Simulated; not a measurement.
# LaNb2N3: a trial structure relaxed

The task: take a trial cell of LaNb2N3 to zero force and stress.

Computed with an electronic-structure code (DFT PBE, scalar-relativistic, plane waves, PAW, unless a step's input says otherwise).

1 further run of the same task is left out (set aside as unsound or not needed).

## 1. The system as given

It takes space group P4/mmm (No. 123, tetragonal). Conventional cell: a = 4.106 Å, b = 4.106 Å, c = 6.443 Å, α = 90.00°, β = 90.00°, γ = 90.00°. La (site symmetry 4/mmm) is surrounded by 6 N at 2.90 to 3.22 Å and 8 Nb at 3.33 Å. Around Nb (site symmetry 4mm) lie 2 N at 1.59 to 1.63 Å. Around N (site symmetry 4/mmm) lie 2 Nb at 1.59 Å. N (site symmetry 4/mmm) has 4 N at 2.90 Å and 2 La at 3.22 Å and 8 Nb at 3.31 Å as nearest neighbours. N (site symmetry 4/mmm) is surrounded by 2 Nb at 1.63 Å.

Structure file:

```
La Nb N
1.0
     4.10585    0.00000    0.00000
     0.00000    4.10585    0.00000
     0.00000    0.00000    6.44326
La Nb N
1 2 3
Direct
  0.00000 0.00000 0.50000
  0.50000 0.50000 0.24735
  0.50000 0.50000 0.75265
  0.50000 0.50000 0.00000
  0.00000 0.00000 0.00000
  0.50000 0.50000 0.50000
```

The cell is invented: random cell by space group and Wyckoff sites (P4/mmm, No. 123). Its size is a rough estimate.

## 2. A first look at the guess

File input.yaml:

```yaml
crystal:
  lattice:
    - [4.10584945, 0.0, 0.0]
    - [0.0, 4.10584945, 0.0]
    - [0.0, 0.0, 6.44325509]
  atoms:
    - { symbol: La, position: [0.0, 0.0, 0.5] }
    - { symbol: Nb, position: [0.5, 0.5, 0.2473511] }
    - { symbol: Nb, position: [0.5, 0.5, 0.7526489] }
    - { symbol: "N", position: [0.5, 0.5, 0.0] }
    - { symbol: "N", position: [0.0, 0.0, 0.0] }
    - { symbol: "N", position: [0.5, 0.5, 0.5] }
basis:
  ecutwfc: 420
kpoints:
  mp_grid: { grid: [4, 4, 4] }
hamiltonian:
  xc: pbe
scf:
  occupations: { method: gaussian, width: 0.1 }
  lower_state_search: "off"
output:
  forces: true
  stress: true
  eigenvalues: true
```

The run is started by

```bash
$ dft run input.yaml --threads 1 --pin off --max-ram 2560MiB --backend cpu --events-out ev --progress --plain --runs-dir out
```

Log, shortened:

```text
Warning: RAYON_NUM_THREADS=1 ignored (pool sized by the plan → 1); use --threads N
[...]
Pseudopotentials: kind: paw
Pseudopotential: La, paw, valence charge 11, recommended cutoff 420 eV (normal), La.paw
Pseudopotential: Nb, paw, valence charge 13, recommended cutoff 420 eV (normal), Nb.paw
Pseudopotential: N, paw, valence charge 5, recommended cutoff 420 eV (normal), N.paw
Functional definition: PBE
[...]
Crystal: 6 atoms, lattice volume = 108.620 Å³
Basis set: ecut = 420 eV, 2133 PW (Γ), exchange–correlation on 60×60×90 points (8 copies of the dense FFT grid, shifted against one another)
Bands: 32, of which v1, the nominal top of the filled ones, is band 26 counted from 1 (25 counted from 0)
Symmetry: 16 space group operations
[...]
SCF converged after 9 iterations
Free energy (F): -16490.972270 eV
[...]
E sigma→0 (E₀):  -16490.948684 eV
Entropy (-TS):   -0.047172 eV (-7.862 meV/atom)
Fermi energy:    11.049482 eV
[...]
--- Forces (eV/Å), atoms counted from 1 ---
  atom   1  La     0.00000000     0.00000000     0.00000000
  atom   2  Nb     0.00000000     0.00000000    -2.50830758
  atom   3  Nb     0.00000000     0.00000000     2.50830758
  atom   4  N      0.00000000     0.00000000     0.00000000
  atom   5  N     -0.00000000    -0.00000000     0.00000000
  atom   6  N      0.00000000    -0.00000000     0.00000000
[...]
--- Stress (GPa, compression-positive) ---
       -5.396392       0.000000       0.000000
        0.000000      -5.396392       0.000000
        0.000000       0.000000     141.409597
  P = ⅓ Tr σ = 43.5389 GPa (435.389 kbar)
--- Band table (eV; the first three rows and the last of 18) ---
[...]
```

Run time: 2.9 s. Hardware: 1 thread of Intel Xeon 6975P-C (Granite Rapids), shared host; peak memory 0.42 GiB.

Read-out: pressure 43.5 GPa, largest force 2.51 eV/Å, gap on this mesh none (metal). A cheap, loose relaxation comes first.

[end of part 1 of 4]
